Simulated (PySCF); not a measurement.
# C8H4Re (Re(CCH)4+): the cost of one run

The runs use PySCF 2.14.0; r2SCAN, Re def2-SVP with ECP60, C def2-SVP, H def2-SVP; scalar-relativistic core potentials, no spin–orbit coupling.

5 further runs of the same task are left out: 2 for a known fault of the program, 3 that didn't finish.

## (1) Starting geometry

13 atoms, charge 1, spin multiplicity 3.

Bond lengths: Re1–C2 1.972 Å, Re1–C5 1.972 Å, Re1–C8 1.972 Å, Re1–C11 1.972 Å, C2–C3 1.220 Å, C3–H4 1.070 Å, C5–C6 1.220 Å, C6–H7 1.070 Å, C8–C9 1.220 Å, C9–H10 1.070 Å, C11–C12 1.220 Å, C12–H13 1.070 Å. Angles: C2–Re1–C5 109.5°, C2–Re1–C8 109.5°, C2–Re1–C11 109.5°, C5–Re1–C8 109.5°, C5–Re1–C11 109.5°, C8–Re1–C11 109.5°, Re1–C2–C3 180.0°, C2–C3–H4 180.0°, Re1–C5–C6 180.0°, C5–C6–H7 180.0°, Re1–C8–C9 180.0°, C8–C9–H10 180.0°, Re1–C11–C12 180.0°, C11–C12–H13 180.0°.

Geometry (Å):

```xyz
13

Re    0.0000    0.0000    0.0000
C     1.1383    1.1383    1.1383
C     1.8427    1.8427    1.8427
H     2.4604    2.4604    2.4604
C    -1.1383   -1.1383    1.1383
C    -1.8427   -1.8427    1.8427
H    -2.4604   -2.4604    2.4604
C     1.1383   -1.1383   -1.1383
C     1.8427   -1.8427   -1.8427
H     2.4604   -2.4604   -2.4604
C    -1.1383    1.1383   -1.1383
C    -1.8427    1.8427   -1.8427
H    -2.4604    2.4604   -2.4604
```

Formal oxidation states: Re +5.

## (2) SCF at the start, triplet

The input, run.py (the lines that set the calculation):

```python
mol = gto.M(atom='''
Re     0.00000     0.00000     0.00000
C      1.13830     1.13830     1.13830
C      1.84270     1.84270     1.84270
H      2.46040     2.46040     2.46040
C     -1.13830    -1.13830     1.13830
C     -1.84270    -1.84270     1.84270
H     -2.46040    -2.46040     2.46040
C      1.13830    -1.13830    -1.13830
C      1.84270    -1.84270    -1.84270
H      2.46040    -2.46040    -2.46040
C     -1.13830     1.13830    -1.13830
C     -1.84270     1.84270    -1.84270
H     -2.46040     2.46040    -2.46040''',
    basis={'Re': 'def2-SVP', 'C': 'def2-SVP', 'H': 'def2-SVP'},
    ecp={'Re': 'def2-SVP'},
    charge=1, spin=2)
mf = dft.UKS(mol, xc='R2SCAN')
mf.grids.atom_grid = (50, 194)
mf = mf.density_fit()  # fitting sets: Re def2-universal-JKFIT, C def2-universal-JKFIT, H def2-universal-JKFIT
mf.conv_tol = 1e-08; mf.max_cycle = 55
mf.kernel(dm0)  # dm0: free metal ions and neutral atoms
```

Started as:

```console
$ OMP_NUM_THREADS=4 python run.py
```

What time and memory should one allow on 4 threads of Arm Neoverse V2, shared host?

About 2.1 min, with a peak of 1.9 GiB.
